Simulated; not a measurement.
**As: one candidate of a structure search**

The task: take a trial cell of As to zero force and stress.

Program: an electronic-structure code. Level of theory: DFT PBE, scalar-relativistic, plane waves, PAW. These are calculated values, not measurements.

2 further runs of the same task are left out: 1 that didn't finish, 1 set aside as unsound or not needed.

## 1. Starting point

It takes space group I4/mcm (No. 140, tetragonal). Conventional cell: a = 6.784 Å, b = 6.784 Å, c = 4.027 Å, α = 90.00°, β = 90.00°, γ = 90.00°. As (site symmetry m2m) is surrounded by 5 As at 2.25 to 2.57 Å.

Structure file:

```
As
1.0
    -3.39208    3.39208    2.01363
     3.39208   -3.39208    2.01363
     3.39208    3.39208   -2.01363
As
4
Direct
  0.11712 0.61712 0.73424
  0.88288 0.38288 0.26576
  0.61712 0.88288 0.50000
  0.38288 0.11712 0.50000
```

A structure generator made this guess: random cell by space group and Wyckoff sites (I4/mcm, No. 140). Its size is a rough estimate.

## 2. Probe: one point on a coarse mesh

input.yaml reads:

```yaml
crystal:
  lattice:
    - [-3.39208434, 3.39208434, 2.01362635]
    - [3.39208434, -3.39208434, 2.01362635]
    - [3.39208434, 3.39208434, -2.01362635]
  atoms:
    - { symbol: As, position: [0.11712135, 0.61712135, 0.73424271] }
    - { symbol: As, position: [0.88287865, 0.38287865, 0.26575729] }
    - { symbol: As, position: [0.61712135, 0.88287865, 0.5] }
    - { symbol: As, position: [0.38287865, 0.11712135, 0.5] }
basis:
  ecutwfc: 420
kpoints:
  mp_grid: { grid: [6, 6, 6] }
hamiltonian:
  xc: pbe
scf:
  occupations: { method: gaussian, width: 0.1 }
  lower_state_search: "off"
output:
  forces: true
  stress: true
  eigenvalues: true
```

The run is started by

```sh
> dft run input.yaml --threads 1 --pin off --max-ram 2560MiB --backend cpu --events-out ev --progress --plain --runs-dir out
```

What it wrote (excerpt; [...] marks lines left out):

```text
[...]
SCF converged after 6 iterations
Free energy (F): -19421.545445 eV
[...]
E sigma→0 (E₀):  -19421.542278 eV
Entropy (-TS):   -0.006334 eV (-1.584 meV/atom)
Fermi energy:    9.170209 eV
[...]
--- Forces (eV/Å), atoms counted from 1 ---
  atom   1  As     2.77614573     2.77614573     0.00000000
  atom   2  As    -2.77614573    -2.77614573     0.00000000
  atom   3  As    -2.77614573     2.77614573     0.00000000
  atom   4  As     2.77614573    -2.77614573     0.00000000
[...]
--- Stress (GPa, compression-positive) ---
       17.365386       0.000000       0.000000
        0.000000      17.365386       0.000000
        0.000000      -0.000000      23.782000
  P = ⅓ Tr σ = 19.5043 GPa (195.043 kbar)
--- Band table (eV; the first three rows and the last of 30) ---
[...]
```

It took 11 s on 1 thread of Intel Xeon at 2.50GHz (Skylake/Cascade Lake), shared host; peak memory 0.4 GiB.

From the probe: pressure 19.5 GPa, largest force 3.93 eV/Å, gap on this mesh none (metal). A cheap, loose relaxation comes first.

## 3. Coarse relaxation

Changes to input.yaml since step 2:

```diff
@@ -23 +23,6 @@
   eigenvalues: true
+relax:
+  adjacent_minimum: "off"
+  f_tol: 0.04
+  max_steps: 70
+  cell: { stress_tol: 0.4 }
```

The run is started by

```sh
> dft run input.yaml --threads 1 --pin off --max-ram 2560MiB --backend cpu --events-out ev --progress --plain --runs-dir out
```

What it wrote:

```text
Warning: RAYON_NUM_THREADS=1 ignored (pool sized by the plan → 1); use --threads N
Engine: dft, x86_64-unknown-linux-gnu
Pseudopotentials: kind: paw
Pseudopotential: As, paw, valence charge 15, recommended cutoff 420 eV (normal), As.paw
Functional definition: PBE
  parameter kappa = 0.804
  parameter beta = 0.06672455060314922
  exchange = pbe_x(kappa = kappa, mu = beta*pi^2/3)
  correlation = pbe_c(beta = beta)
Crystal: 4 atoms, lattice volume = 92.677 Å³
Basis set: ecut = 420 eV, 1851 PW (Γ), exchange–correlation on 72×72×72 points (8 copies of the dense FFT grid, shifted against one another)
Bands: 36, of which v1, the nominal top of the filled ones, is band 30 counted from 1 (29 counted from 0)
Symmetry: 16 space group operations
Space group: I4/mcm (ITA 140), of the structure as read, at distance tolerance 4.5e-5 Å
k-points: 30 of 216
Non-local potential: As, projectors of the file, l = 0: 2, l = 1: 2, l = 2: 3, l = 3: 1
PAW form: soft (Blöchl's): semilocal exchange-correlation on the pseudo side does not see the compensation charge
PAW one-centre angular grid: As, 590 points (default); XC on 64 Gauss nodes
Initial density: superposition of atomic densities (neutral atoms: chi_scale 0, normalization atom), corrected by the library's trained network
Initial wavefunctions: pseudopotential atomic-orbital guess
Functional: x = pbe(κ = 0.804, μ = 0.2195149727645171), c = pbe(β = 0.06672455060314922)
SCF iter   1: F=—  HF=-19421.553842 eV  |F-HF|=—  |Δ(HF+E_count)|=         —  Δρ=5.46e-3  dr2=2.66e-2  ethr=1.77e-3  ⟨swp⟩=6.0  Hψ=4120  notcnv=0  defer=1
preconditioner: auto → LDOS  [metal: Δε(μ)=0.023 eV  Ē_g=9.791 eV  σ=0.100 eV  W_gap=0.13  n_scr=16 (ndim 8)  ℏωp=17.2 eV  f_vac=0.149  D(μ)=1.02/eV (n_scr^D=4)  β→1.0]
SCF iter   2: F=—  HF=-19421.545755 eV  |F-HF|=—  |Δ(HF+E_count)|=   8.09e-3  Δρ=1.18e-3  dr2=1.11e-3  ethr=4.43e-5  ⟨swp⟩=2.0  Hψ=1762  notcnv=0  defer=30
SCF iter   3: F=—  HF=-19421.545528 eV  |F-HF|=—  |Δ(HF+E_count)|=   2.27e-4  Δρ=3.24e-4  dr2=2.22e-4  ethr=1.86e-6  ⟨swp⟩=2.0  Hψ=1955  notcnv=0  defer=30
SCF iter   4: F=—  HF=-19421.545449 eV  |F-HF|=—  |Δ(HF+E_count)|=   7.97e-5  Δρ=5.87e-5  dr2=3.56e-6  ethr=3.69e-7  ⟨swp⟩=2.9  Hψ=1962  notcnv=0  defer=30
SCF iter   5: F=—  HF=-19421.545445 eV  |F-HF|=—  |Δ(HF+E_count)|=   3.65e-6  Δρ=1.09e-5  dr2=1.24e-7  ethr=5.93e-9  ⟨swp⟩=2.2  Hψ=1450  notcnv=0  defer=30
SCF iter   6: F=-19421.545445 eV  HF=-19421.545445 eV  |F-HF|=9.95e-9  |Δ(HF+E_count)|=   1.04e-7  Δρ=1.66e-6  dr2=2.71e-9  ethr=1.67e-10  ⟨swp⟩=8.1  Hψ=4236  notcnv=0
SCF 1 converged in 6 iterations: F = -19421.545445 eV  dr2 = 2.71e-9
relax step   1: F+E_penalty+E_count = -19421.54544522 eV  Δ(F+E_penalty+E_count) = +0.000e0 eV  max|allowed force component| = 2.776e0 eV/Å  Δτ_max = 0.0000 Å  P = +19.504 GPa  Ω = 92.677 Å³  (6 SCF iters, dr2 threshold 1.00e-7 eV, accepted)
Crystal: 4 atoms, lattice volume = 100.329 Å³
Basis set: ecut = 420 eV, 1987 PW (Γ), exchange–correlation on 72×72×72 points (8 copies of the dense FFT grid, shifted against one another)
Initial density: handed on by an earlier stage of this run
Initial wavefunctions: those handed on with the density
iter 1 solved again at ethr=9.34e-5 eV; its pass at ethr=3.10e-3 eV (dr2=5.60e-2 eV) is discarded
SCF iter   1: F=—  HF=-19422.698877 eV  |F-HF|=—  |Δ(HF+E_count)|=         —  Δρ=5.78e-3  dr2=5.57e-2  ethr=9.34e-5  ⟨swp⟩=2.0  Hψ=5663  notcnv=0
preconditioner: auto → LDOS  [metal: Δε(μ)=0.053 eV  Ē_g=8.926 eV  σ=0.100 eV  W_gap=0.28  n_scr=16 (ndim 8)  ℏωp=16.6 eV  f_vac=0.141  D(μ)=1.11/eV (n_scr^D=4)  β→1.0]
SCF iter   2: F=—  HF=-19422.697129 eV  |F-HF|=—  |Δ(HF+E_count)|=   1.75e-3  Δρ=3.00e-3  dr2=2.32e-2  ethr=9.28e-5  ⟨swp⟩=2.2  Hψ=2153  notcnv=0
SCF iter   3: F=—  HF=-19422.688608 eV  |F-HF|=—  |Δ(HF+E_count)|=   8.52e-3  Δρ=7.35e-4  dr2=1.11e-3  ethr=3.86e-5  ⟨swp⟩=2.0  Hψ=2159  notcnv=0
SCF iter   4: F=—  HF=-19422.688312 eV  |F-HF|=—  |Δ(HF+E_count)|=   2.97e-4  Δρ=1.43e-4  dr2=2.80e-5  ethr=1.85e-6  ⟨swp⟩=3.0  Hψ=2160  notcnv=0
SCF iter   5: F=—  HF=-19422.688317 eV  |F-HF|=—  |Δ(HF+E_count)|=   5.80e-6  Δρ=1.61e-5  dr2=1.92e-7  ethr=6.67e-10  ⟨swp⟩=5.8  Hψ=5878  notcnv=0
SCF iter   6: F=-19422.688317 eV  HF=-19422.688317 eV  |F-HF|=6.96e-9  |Δ(HF+E_count)|=   3.50e-8  Δρ=5.35e-6  dr2=2.20e-8  ethr=3.20e-10  ⟨swp⟩=5.0  Hψ=4492  notcnv=0
SCF 2 converged in 6 iterations: F = -19422.688317 eV  dr2 = 2.20e-8
relax step   2: F+E_penalty+E_count = -19422.68831742 eV  Δ(F+E_penalty+E_count) = -1.143e0 eV  max|allowed force component| = 5.736e-1 eV/Å  Δτ_max = 0.0616 Å  P = +4.791 GPa  Ω = 100.329 Å³  energy of the carried Pulay correction = -1.088e-3 eV  (6 SCF iters, dr2 threshold 4.00e-7 eV, accepted)
Crystal: 4 atoms, lattice volume = 107.927 Å³
Basis set: ecut = 420 eV, 2083 PW (Γ), exchange–correlation on 72×72×72 points (8 copies of the dense FFT grid, shifted against one another)
iter 1 solved again at ethr=8.03e-6 eV; its pass at ethr=3.10e-3 eV (dr2=4.82e-3 eV) is discarded
SCF iter   1: F=—  HF=-19422.788658 eV  |F-HF|=—  |Δ(HF+E_count)|=         —  Δρ=1.64e-3  dr2=5.02e-3  ethr=8.03e-6  ⟨swp⟩=2.0  Hψ=6011  notcnv=0
preconditioner: auto → none  [metal: Δε(μ)=0.050 eV  Ē_g=8.647 eV  σ=0.100 eV  W_gap=0.26  n_scr=32 (ndim 8)  ℏωp=16.0 eV  f_vac=0.152  D(μ)=0.92/eV (n_scr^D=0)]
SCF iter   2: F=—  HF=-19422.787784 eV  |F-HF|=—  |Δ(HF+E_count)|=   8.74e-4  Δρ=7.62e-4  dr2=5.75e-4  ethr=8.03e-6  ⟨swp⟩=2.0  Hψ=1385  notcnv=0
preconditioner: auto → LDOS  [metal: Δε(μ)=0.049 eV  Ē_g=8.654 eV  σ=0.100 eV  W_gap=0.26  n_scr=32 (ndim 8)  ℏωp=16.0 eV  f_vac=0.150  D(μ)=1.01/eV (n_scr^D=4)  β→1.0]
SCF iter   3: F=—  HF=-19422.787909 eV  |F-HF|=—  |Δ(HF+E_count)|=   1.25e-4  Δρ=2.04e-4  dr2=7.67e-5  ethr=9.58e-7  ⟨swp⟩=2.0  Hψ=1339  notcnv=0
SCF iter   4: F=—  HF=-19422.787938 eV  |F-HF|=—  |Δ(HF+E_count)|=   2.96e-5  Δρ=3.08e-5  dr2=8.31e-7  ethr=1.28e-7  ⟨swp⟩=2.0  Hψ=1388  notcnv=0
SCF iter   5: F=-19422.787940 eV  HF=-19422.787940 eV  |F-HF|=3.42e-8  |Δ(HF+E_count)|=   1.89e-6  Δρ=6.39e-6  dr2=2.91e-8  ethr=6.67e-10  ⟨swp⟩=7.0  Hψ=5718  notcnv=0
SCF 3 converged in 5 iterations: F = -19422.787940 eV  dr2 = 2.91e-8
relax step   3: F+E_penalty+E_count = -19422.78794000 eV  Δ(F+E_penalty+E_count) = -9.962e-2 eV  max|allowed force component| = 1.566e-1 eV/Å  Δτ_max = 0.0128 Å  P = +0.981 GPa  Ω = 107.927 Å³  energy of the carried Pulay correction = -2.087e-3 eV  (5 SCF iters, dr2 threshold 4.00e-7 eV, accepted)
Crystal: 4 atoms, lattice volume = 108.562 Å³
Basis set: ecut = 420 eV, 2099 PW (Γ), exchange–correlation on 72×72×72 points (8 copies of the dense FFT grid, shifted against one another)
iter 1 solved again at ethr=6.70e-7 eV; its pass at ethr=3.10e-3 eV (dr2=4.02e-4 eV) is discarded
SCF iter   1: F=—  HF=-19422.794689 eV  |F-HF|=—  |Δ(HF+E_count)|=         —  Δρ=5.09e-4  dr2=3.77e-4  ethr=6.70e-7  ⟨swp⟩=3.2  Hψ=5885  notcnv=0
preconditioner: auto → LDOS  [metal: Δε(μ)=0.054 eV  Ē_g=8.575 eV  σ=0.100 eV  W_gap=0.28  n_scr=32 (ndim 8)  ℏωp=15.9 eV  f_vac=0.148  D(μ)=0.97/eV (n_scr^D=4)  β→1.0]
SCF iter   2: F=—  HF=-19422.794708 eV  |F-HF|=—  |Δ(HF+E_count)|=   1.93e-5  Δρ=2.34e-4  dr2=1.72e-4  ethr=6.29e-7  ⟨swp⟩=2.0  Hψ=1994  notcnv=0
SCF iter   3: F=—  HF=-19422.794646 eV  |F-HF|=—  |Δ(HF+E_count)|=   6.27e-5  Δρ=6.85e-5  dr2=1.20e-5  ethr=2.87e-7  ⟨swp⟩=2.0  Hψ=1992  notcnv=0
SCF iter   4: F=-19422.794642 eV  HF=-19422.794642 eV  |F-HF|=1.42e-7  |Δ(HF+E_count)|=   3.40e-6  Δρ=1.36e-5  dr2=3.01e-7  ethr=6.67e-10  ⟨swp⟩=4.5  Hψ=5451  notcnv=0
SCF 4 converged in 4 iterations: F = -19422.794642 eV  dr2 = 3.01e-7
relax step   4: F+E_penalty+E_count = -19422.79464203 eV  Δ(F+E_penalty+E_count) = -6.702e-3 eV  max|allowed force component| = 2.739e-2 eV/Å  Δτ_max = 0.0072 Å  P = +0.110 GPa  Ω = 108.562 Å³  energy of the carried Pulay correction = -2.167e-3 eV  (4 SCF iters, dr2 threshold 4.00e-7 eV, accepted)
Basis set: ecut = 420 eV, 2099 PW (Γ), exchange–correlation on 80×80×80 points (8 copies of the dense FFT grid, shifted against one another)
Initial wavefunctions: pseudopotential atomic-orbital guess (no wavefunctions were taken with the density)
iter 1 solved again at ethr=6.87e-8 eV; its pass at ethr=3.10e-3 eV (dr2=4.12e-5 eV) is discarded
SCF iter   1: F=—  HF=-19422.797890 eV  |F-HF|=—  |Δ(HF+E_count)|=         —  Δρ=1.67e-4  dr2=3.43e-6  ethr=6.87e-8  ⟨swp⟩=3.0  Hψ=6466  notcnv=0
preconditioner: auto → LDOS  [metal: Δε(μ)=0.054 eV  Ē_g=8.576 eV  σ=0.100 eV  W_gap=0.28  n_scr=32 (ndim 8)  ℏωp=15.9 eV  f_vac=0.148  D(μ)=1.00/eV (n_scr^D=4)  β→1.0]
SCF iter   2: F=—  HF=-19422.798072 eV  |F-HF|=—  |Δ(HF+E_count)|=   1.81e-4  Δρ=2.26e-5  dr2=2.93e-7  ethr=5.72e-9  ⟨swp⟩=2.0  Hψ=1990  notcnv=0
SCF iter   3: F=—  HF=-19422.798069 eV  |F-HF|=—  |Δ(HF+E_count)|=   2.32e-6  Δρ=1.07e-5  dr2=6.18e-8  ethr=4.88e-10  ⟨swp⟩=2.4  Hψ=2239  notcnv=0
SCF iter   4: F=—  HF=-19422.798070 eV  |F-HF|=—  |Δ(HF+E_count)|=   3.80e-7  Δρ=2.16e-6  dr2=2.66e-9  ethr=1.03e-10  ⟨swp⟩=2.0  Hψ=1989  notcnv=0
SCF iter   5: F=-19422.798070 eV  HF=-19422.798070 eV  |F-HF|=7.13e-10  |Δ(HF+E_count)|=   1.38e-8  Δρ=6.24e-7  dr2=9.72e-10  ethr=4.27e-12  ⟨swp⟩=5.2  Hψ=4121  notcnv=0
SCF 5 converged in 5 iterations: F = -19422.798070 eV  dr2 = 9.72e-10
relax step   5: F+E_penalty+E_count = -19422.79806986 eV  Δ(F+E_penalty+E_count) = -3.428e-3 eV  max|allowed force component| = 2.698e-2 eV/Å  Δτ_max = 0.0000 Å  P = +0.153 GPa  Ω = 108.562 Å³  stress off target by 2.16e-1 GPa  SCF on the basis re-selected at this cell (its energy is not comparable with the rows above)  (5 SCF iters)
basis re-selected at this cell: Δ(F+E_penalty+E_count) = -3.428e-3 eV, ΔP = +0.043 GPa vs the last step (what re-selecting the basis moved, of the pressure what is left beyond the Pulay correction that the steps carried, after the strain that the cell walked since its last selection, with what the two solves' SCF thresholds leave and, on support functions, any second-order correction that the steps lacked; it is no measure of the basis error at this ecutwfc). The dense FFT grid was sized anew with the basis: this SCF ran on 40×40×40 points, the steps before it on 36×36×36, so part of this shift can come from that change (see relax.cell in the input reference). This SCF's stress stands 2.16e-1 GPa from its target on what of the cell is left free (relax.cell.stress_tol is 4.00e-1 GPa) and its largest allowed force component is 2.70e-2 eV/Å (relax.f_tol is 4.00e-2 eV/Å): within both
SCF converged after 5 iterations
Free energy (F): -19422.798070 eV
Harris-Foulkes:  -19422.798070 eV  (|F-HF|=7.13e-10)
Internal energy: -19422.793091 eV  (E = F + TS)
E sigma→0 (E₀):  -19422.795580 eV
Entropy (-TS):   -0.004979 eV (-1.245 meV/atom)
Fermi energy:    7.186960 eV
--- Per-component energies (eV) ---
  E_band       = -1121.781872
  E_kinetic    = 406.943357
  E_local      = -8641.742931  (includes V_loc(G=0)·N_el)
  E_nonlocal   = -2683.685315
  E_hartree    = 4588.520380
  E_xc         = -315.162756
  E_vxc        = -314.294964  (∫ρ·V_xc dr)
  E_paw        = -7337.080745  (= ΣΔE_a)
  E_vpaw       = 933.955669  (= ΣTr[D̂ρ^β])
  E_aug_tail   = 0.000029  (compensation charges beyond the density's cutoff)
  E_ewald      = -5440.585110
  E_smearing   = -0.004979  (= −TS)
  E_closure    = -0.000000  (closes the sum)
  Σ components = -19422.798070   (vs F -19422.798070, Δ=0.00e0)
--- Forces (eV/Å), atoms counted from 1 ---
  atom   1  As     0.02698191     0.02698191     0.00000000
  atom   2  As    -0.02698191    -0.02698191     0.00000000
  atom   3  As    -0.02698191     0.02698191    -0.00000000
  atom   4  As     0.02698191    -0.02698191    -0.00000000
  max |Σ_I F_I| component: 2.43e-17 eV/Å
--- Stress (GPa, compression-positive) ---
        0.121650      -0.000000       0.000000
       -0.000000       0.121650       0.000000
        0.000000       0.000000       0.216003
  P = ⅓ Tr σ = 0.1531 GPa (1.531 kbar)
--- Band table (eV; the first three rows and the last of 30) ---
  k-point 0: bands = ["-28.7922", "-28.7851", "-28.7811", "-28.7365", "-28.7365", "-28.7353", "-28.7353", "-28.7353", "-28.7213", "-28.6936", "-28.6936", "-28.6925", "-28.6810", "-28.6751", "-28.6751", "-28.6709", "-28.6484", "-28.6390", "-28.6243", "-28.6243", "-7.4586", "-1.7792", "-1.7339", "-1.7339", "2.4452", "2.6041", "3.5602", "5.7375", "5.7375", "6.2162", "6.2162", "6.3304", "10.0033", "12.0489", "12.0489", "12.9241"]
  k-point 1: bands = ["-28.7931", "-28.7855", "-28.7814", "-28.7366", "-28.7355", "-28.7352", "-28.7351", "-28.7349", "-28.7220", "-28.6938", "-28.6929", "-28.6922", "-28.6806", "-28.6751", "-28.6749", "-28.6708", "-28.6486", "-28.6392", "-28.6247", "-28.6243", "-7.4041", "-2.2877", "-1.7164", "-1.5617", "2.3546", "2.8551", "3.9498", "5.6083", "5.8831", "6.1959", "6.2464", "6.5347", "10.1094", "11.1023", "12.3980", "12.5629"]
  k-point 2: bands = ["-28.7949", "-28.7863", "-28.7817", "-28.7367", "-28.7350", "-28.7348", "-28.7341", "-28.7334", "-28.7237", "-28.6941", "-28.6918", "-28.6915", "-28.6797", "-28.6751", "-28.6744", "-28.6706", "-28.6489", "-28.6396", "-28.6257", "-28.6243", "-7.2852", "-2.8907", "-1.6808", "-1.5339", "2.1953", "3.0293", "5.2225", "5.3669", "6.0894", "6.1562", "6.1743", "7.2818", "9.9024", "10.4025", "11.5129", "11.8549"]
  k-point 29: bands = ["-28.7989", "-28.7877", "-28.7831", "-28.7342", "-28.7334", "-28.7334", "-28.7325", "-28.7325", "-28.7286", "-28.6914", "-28.6914", "-28.6904", "-28.6777", "-28.6742", "-28.6742", "-28.6702", "-28.6495", "-28.6407", "-28.6261", "-28.6261", "-6.9655", "-3.0640", "-3.0640", "-1.3377", "1.8322", "4.0560", "5.6479", "6.6964", "6.9604", "6.9604", "7.7136", "7.7136", "9.1126", "9.1126", "9.7510", "10.8064"]
--- Relaxed structure (4 steps of the walk, 4 accepted, 1 SCFs on fresh bases) ---
  F+E_penalty+E_count = -19422.79806986 eV   max|allowed force component| = 2.698e-2 eV/Å   (the final SCF, on the basis selected at the relaxed cell)
  cell:  # Å, volume = 108.5621 Å³
    - [-3.543092725937419, 3.543092725937419, 2.1619878881099437]
    - [3.543092725937419, -3.543092725937419, 2.1619878881099437]
    - [3.543092725937419, 3.543092725937419, -2.1619878881099437]
  atoms:
    - { symbol: As, position: [0.12296737327897818, 0.6229673732789783, 0.7459347465579564] }
    - { symbol: As, position: [0.877032626721022, 0.3770326267210218, 0.2540652534420437] }
    - { symbol: As, position: [0.6229673732789781, 0.8770326267210218, 0.49999999999999994] }
    - { symbol: As, position: [0.37703262672102184, 0.12296737327897819, 0.5] }
```

It took 63 s on 1 thread of Intel Xeon at 2.50GHz (Skylake/Cascade Lake), shared host; peak memory 0.44 GiB.

The steps of the relaxation:

```csv
step,energy from step 1 (eV/cell),largest force component (eV/Å),pressure (GPa),volume (Å³)
1,0.0000,2.7761,19.50,92.68
2,-1.1429,0.5736,4.79,100.33
3,-1.2425,0.1566,0.98,107.93
4,-1.2492,0.0274,0.11,108.56
5,-1.2526,0.0270,0.15,108.56
```

Step 1 is the start. Step 5 repeats the geometry before it on a plane-wave basis chosen anew for that cell, so its energy need not be comparable with the rows above.

Lengths and angles in the start's conventional setting:

|  | before | after | change |
| --- | --- | --- | --- |
| a (Å) | 6.784 | 7.086 | +4.5 % |
| b (Å) | 6.784 | 7.086 | +4.5 % |
| c (Å) | 4.027 | 4.324 | +7.4 % |
| volume (Å³/atom) | 23.17 | 27.14 | +17.1 % |
| shortest distance (Å) | 2.247 | 2.465 | +9.7 % |
| space group (0.01 Å) | I4/mcm | I4/mcm | same |

The end holds layers, chains or molecules that no bond joins, and this functional has no dispersion term, so the space between them comes out too large.

Forces and stress were held to the start's 16 operations: a distortion of lower symmetry was not tested.

(Continued in part 2 of 2.)
